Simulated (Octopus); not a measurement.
# InNH4 (SMILES [NH2][InH2]): a chain of runs, part 3 of 4

Octopus 16.4.

## 4. Energy and gradient at PZ81 LDA (scalar, in the pseudopotentials, hgh_lda potentials, box margin 4.50002 angstrom, extra states 0, grid spacing 0.105994 angstrom, mix field default) (run 7)

On the command line:

```sh
OMP_NUM_THREADS=1 octopus > gs.log
```

The log of the run:

```text
Version                : 16.4
************************** Calculation Mode **************************
Input: [CalculationMode = gs]
Input: [SpinComponents = unpolarized]
******************************* Space ********************************
Octopus will run in 3 dimension(s).
Octopus will treat the system as periodic in 0 dimension(s).
Input: [AllElectronType = no]
Input: [PseudopotentialSet = hgh_lda]
Reading Coordinates from Coordinates block
****************************** Species *******************************
  Species 'N'
    type             : pseudopotential
    file format      : HGH
    valence charge   : 5.0
    atomic number    :   7
    form on file     : kleinman-bylander
    lmax             : 1
    llocal           : -1
    projectors per l : 3
    total projectors : 6
    application form : kleinman-bylander
    orbitals         :  4
    bound orbitals   :  4
  Species 'In'
    type             : pseudopotential
    file format      : HGH
    valence charge   : 3.0
    atomic number    :  49
    form on file     : kleinman-bylander
    lmax             : 2
    llocal           : -1
    projectors per l : 3
    total projectors : 9
    application form : kleinman-bylander
    orbitals         :  4
    bound orbitals   :  4
  Species 'H'
    type             : pseudopotential
    file format      : HGH
    valence charge   : 1.0
    atomic number    :   1
    form on file     : kleinman-bylander
    lmax             :-1
    llocal           : -1
    projectors per l : 3
    total projectors : 0
    application form : local
    orbitals         :  1
    bound orbitals   :  1
***************************** Symmetries *****************************
Symmetry elements :
Symmetry group    : C1
Input: [CurvMethod = curv_affine]
Input: [DerivativesStencil = stencil_star]
Input: [SmearingFunction = semiconducting]
Input: [SymmetrizeDensity = no]
******************************* States *******************************
Total electronic charge  =       12.000
Number of states         =        6
States block-size        =        4
************************** Parallelization ***************************
Info: Octopus will run in *serial*
******************************** Grid ********************************
Simulation Box:
  Type = minimum
  Radius  [A] =   4.500
Main mesh:
  Spacing [A] = ( 0.106, 0.106, 0.106)    volume/point [A^3] =      0.00119
  # inner mesh =     674567
  # total mesh =     816255
  Grid Cutoff [eV] =  3347.021329    Grid Cutoff [Ry] =   246.001552
Input: [StatesPack = yes]
Input: [StatesOrthogonalization = cholesky_serial]
**************************** Theory Level ****************************
Input: [TheoryLevel = kohn_sham]
Exchange-correlation:
  Exchange
    Slater exchange (LDA)
  Correlation
    Perdew & Zunger (Modified) (LDA)
****************************** Hartree *******************************
Input: [DressedOrbitals = no]
The chosen Poisson solver is 'interpolating scaling functions'
Input: [FilterPotentials = filter_TS]
Info: Pseudopotential for N
  Radii for localized parts:
    local part     =  0.7 A
    non-local part =  0.8 A
    orbitals       =  4.2 A
Info: Pseudopotential for In
  Radii for localized parts:
    local part     =  1.3 A
    non-local part =  3.0 A
    orbitals       =  6.9 A
Info: Pseudopotential for H
  Radii for localized parts:
    local part     =  0.4 A
    non-local part =  0.0 A
    orbitals       =  4.6 A
Input: [RelativisticCorrection = non_relativistic]
Input: [DFTULevel = dft_u_none]
Input: [MagneticConstrain = 0]
****************** Approximate memory requirements *******************
Mesh
  global  :       6.2 MiB
  local   :      24.9 MiB
  total   :      31.1 MiB
States
  real    :      37.4 MiB (par_kpoints + par_states + par_domains)
  complex :      74.7 MiB (par_kpoints + par_states + par_domains)
Info: Generating external potential
      done.
Input: [InteractionTiming = timing_exact]
Info: Octopus initialization completed.
Info: Starting calculation mode.
Info: Allocating ground state wave-functions
      Block       1 contains       4 states:       1 -       4
      Block       2 contains       2 states:       5 -       6
Info: Ground-state allocation done.
**************************** Eigensolver *****************************
Input: [Eigensolver = cg]
Input: [Preconditioner = pre_filter]
Input: [PreconditionerFilterFactor = 0.5000]
Input: [SubspaceDiagonalization = standard]
Input: [MixField = potential] (what to mix during SCF cycles)
Input: [MixingScheme = broyden]
Info: Mixing uses    4 steps and restarts after   20 steps.
Input: [LCAOStart = lcao_states]
Input: [LCAOScaleFactor = 1.000]
Input: [LCAOMaximumOrbitalRadius = 10.58 A]
Info: Double-precision storage for     6 extra orbitals will be allocated.
Info: Unnormalized total charge =     11.996896
Info: Renormalized total charge =     12.000000
Info: Setting up Hamiltonian.
Info: Performing initial LCAO calculation with     12 orbitals.
Info: Getting Hamiltonian matrix elements.
Eigenvalues [eV]
 #st  Spin   Eigenvalue      Occupation
   1   --   -24.850845       2.000000
   2   --   -15.661377       2.000000
   3   --   -14.269370       2.000000
   4   --   -10.903846       2.000000
   5   --   -10.775483       2.000000
   6   --    -9.087557       2.000000
Info: Ground-state restart information will be written to 'restart/gs'.
Info: SCF using real wavefunctions.
Info: Starting SCF iteration.
*********************** SCF CYCLE ITER #    1 ************************
 etot  = -4.92144777E+02 abs_ev   =  6.15E+00 rel_ev   =  3.47E-02
 ediff =        1.81E+01 abs_dens =  3.78E+00 rel_dens =  3.15E-01
Converged eigenvectors: 0
#  State  Eigenvalue [eV]  Occupation    Error
      1      -25.605723    2.000000   ( 1.2E-01)
      2      -16.593009    2.000000   ( 1.3E-01)
      3      -14.694925    2.000000   ( 9.7E-02)
      4      -11.183587    2.000000   ( 7.0E-02)
      5      -11.009213    2.000000   ( 4.0E-02)
      6       -9.535896    2.000000   ( 5.1E-02)
                                                                     ^
*********************** SCF CYCLE ITER #    2 ************************
 etot  = -4.30461823E+02 abs_ev   =  3.14E+01 rel_ev   =  2.16E-01
 ediff =        2.27E+00 abs_dens =  1.08E+00 rel_dens =  9.00E-02
Converged eigenvectors: 0
#  State  Eigenvalue [eV]  Occupation    Error
      1      -21.704372    2.000000   ( 2.7E-02)
      2      -13.153996    2.000000   ( 2.8E-02)
      3      -12.350108    2.000000   ( 8.3E-02)
      4       -9.642319    2.000000   ( 2.5E-02)
      5       -8.879737    2.000000   ( 9.5E-03)
      6       -7.171805    2.000000   ( 4.4E-02)
                                                                     ^
[eigenvalue tables of the cycles between left out]
*********************** SCF CYCLE ITER #    3 ************************
 etot  = -3.77063135E+02 abs_ev   =  2.08E+01 rel_ev   =  1.66E-01
 ediff =        1.96E+00 abs_dens =  9.95E-01 rel_dens =  8.29E-02
*********************** SCF CYCLE ITER #    4 ************************
 etot  = -4.05598660E+02 abs_ev   =  1.09E+01 rel_ev   =  8.05E-02
 ediff =        1.05E+00 abs_dens =  5.54E-01 rel_dens =  4.61E-02
*********************** SCF CYCLE ITER #    5 ************************
 etot  = -3.90013216E+02 abs_ev   =  1.03E+01 rel_ev   =  8.17E-02
 ediff =        5.73E-01 abs_dens =  2.59E-01 rel_dens =  2.16E-02
*********************** SCF CYCLE ITER #    6 ************************
 etot  = -3.88016583E+02 abs_ev   =  9.19E-01 rel_ev   =  7.26E-03
 ediff =        7.34E-02 abs_dens =  9.56E-02 rel_dens =  7.97E-03
*********************** SCF CYCLE ITER #    7 ************************
 etot  = -3.87548324E+02 abs_ev   =  3.47E-01 rel_ev   =  2.73E-03
 ediff =        1.72E-02 abs_dens =  3.09E-02 rel_dens =  2.57E-03
*********************** SCF CYCLE ITER #    8 ************************
 etot  = -3.87357139E+02 abs_ev   =  3.18E-01 rel_ev   =  2.51E-03
 ediff =        7.03E-03 abs_dens =  1.80E-02 rel_dens =  1.50E-03
*********************** SCF CYCLE ITER #    9 ************************
 etot  = -3.90835808E+02 abs_ev   =  1.55E+00 rel_ev   =  1.21E-02
 ediff =        1.28E-01 abs_dens =  5.88E-02 rel_dens =  4.90E-03
*********************** SCF CYCLE ITER #   10 ************************
 etot  = -3.89790280E+02 abs_ev   =  5.50E-01 rel_ev   =  4.31E-03
 ediff =        3.84E-02 abs_dens =  1.99E-02 rel_dens =  1.66E-03
*********************** SCF CYCLE ITER #   11 ************************
 etot  = -3.88757579E+02 abs_ev   =  4.12E-01 rel_ev   =  3.24E-03
 ediff =        3.80E-02 abs_dens =  1.73E-02 rel_dens =  1.44E-03
*********************** SCF CYCLE ITER #   12 ************************
 etot  = -3.88479818E+02 abs_ev   =  6.18E-02 rel_ev   =  4.86E-04
 ediff =        1.02E-02 abs_dens =  6.10E-03 rel_dens =  5.09E-04
*********************** SCF CYCLE ITER #   13 ************************
 etot  = -3.88459565E+02 abs_ev   =  6.30E-03 rel_ev   =  4.95E-05
 ediff =        7.44E-04 abs_dens =  7.79E-04 rel_dens =  6.49E-05
*********************** SCF CYCLE ITER #   14 ************************
 etot  = -3.88675247E+02 abs_ev   =  8.27E-02 rel_ev   =  6.50E-04
 ediff =        7.93E-03 abs_dens =  3.83E-03 rel_dens =  3.19E-04
*********************** SCF CYCLE ITER #   15 ************************
 etot  = -3.88614291E+02 abs_ev   =  3.63E-02 rel_ev   =  2.85E-04
 ediff =        2.24E-03 abs_dens =  1.09E-03 rel_dens =  9.08E-05
*********************** SCF CYCLE ITER #   16 ************************
 etot  = -3.88577575E+02 abs_ev   =  1.24E-02 rel_ev   =  9.73E-05
 ediff =        1.35E-03 abs_dens =  7.15E-04 rel_dens =  5.96E-05
*********************** SCF CYCLE ITER #   17 ************************
 etot  = -3.88554224E+02 abs_ev   =  7.46E-03 rel_ev   =  5.86E-05
 ediff =        8.58E-04 abs_dens =  4.73E-04 rel_dens =  3.94E-05
*********************** SCF CYCLE ITER #   18 ************************
 etot  = -3.88540771E+02 abs_ev   =  3.50E-03 rel_ev   =  2.75E-05
 ediff =        4.94E-04 abs_dens =  2.66E-04 rel_dens =  2.22E-05
*********************** SCF CYCLE ITER #   19 ************************
 etot  = -3.88551622E+02 abs_ev   =  4.27E-03 rel_ev   =  3.36E-05
 ediff =        3.99E-04 abs_dens =  1.96E-04 rel_dens =  1.64E-05
*********************** SCF CYCLE ITER #   20 ************************
 etot  = -3.88551391E+02 abs_ev   =  5.36E-04 rel_ev   =  4.22E-06
 ediff =        8.51E-06 abs_dens =  2.93E-05 rel_dens =  2.44E-06
*********************** SCF CYCLE ITER #   21 ************************
 etot  = -3.88547984E+02 abs_ev   =  1.32E-03 rel_ev   =  1.04E-05
 ediff =        1.25E-04 abs_dens =  6.09E-05 rel_dens =  5.07E-06
*********************** SCF CYCLE ITER #   22 ************************
 etot  = -3.88548932E+02 abs_ev   =  4.45E-04 rel_ev   =  3.50E-06
 ediff =        3.48E-05 abs_dens =  1.93E-05 rel_dens =  1.60E-06
*********************** SCF CYCLE ITER #   23 ************************
 etot  = -3.88549815E+02 abs_ev   =  3.42E-04 rel_ev   =  2.69E-06
 ediff =        3.24E-05 abs_dens =  1.72E-05 rel_dens =  1.44E-06
*********************** SCF CYCLE ITER #   24 ************************
 etot  = -3.88549390E+02 abs_ev   =  1.71E-04 rel_ev   =  1.35E-06
 ediff =        1.56E-05 abs_dens =  8.11E-06 rel_dens =  6.76E-07
Converged eigenvectors: 0
#  State  Eigenvalue [eV]  Occupation    Error
      1      -19.944304    2.000000   ( 2.5E-06)
      2      -11.424206    2.000000   ( 2.1E-06)
      3      -10.955692    2.000000   ( 4.4E-07)
      4       -8.120890    2.000000   ( 1.2E-06)
      5       -7.294983    2.000000   ( 2.1E-07)
      6       -5.857803    2.000000   ( 1.9E-07)
                                                                     ^
*********************** SCF CYCLE ITER #   25 ************************
 etot  = -3.88549445E+02 abs_ev   =  4.74E-05 rel_ev   =  3.72E-07
 ediff =        2.00E-06 abs_dens =  8.83E-07 rel_dens =  7.36E-08
Converged eigenvectors: 0
#  State  Eigenvalue [eV]  Occupation    Error
      1      -19.944311    2.000000   ( 5.9E-07)
      2      -11.424213    2.000000   ( 1.2E-06)
      3      -10.955694    2.000000   ( 1.4E-07)
      4       -8.120893    2.000000   ( 8.3E-07)
      5       -7.294981    2.000000   ( 1.3E-07)
      6       -5.857809    2.000000   ( 9.6E-08)
                                                                     ^
Info: SCF converged in   25 iterations
** Warning:
**   Some of the states are not fully converged!
Info: Number of matrix-vector products:       2625
Octopus emitted 1 warning.
```

Wall time 1.7 min (1 thread of Arm Neoverse V1, shared host); peak memory 0.54 GiB.

[end of part 3 of 4]
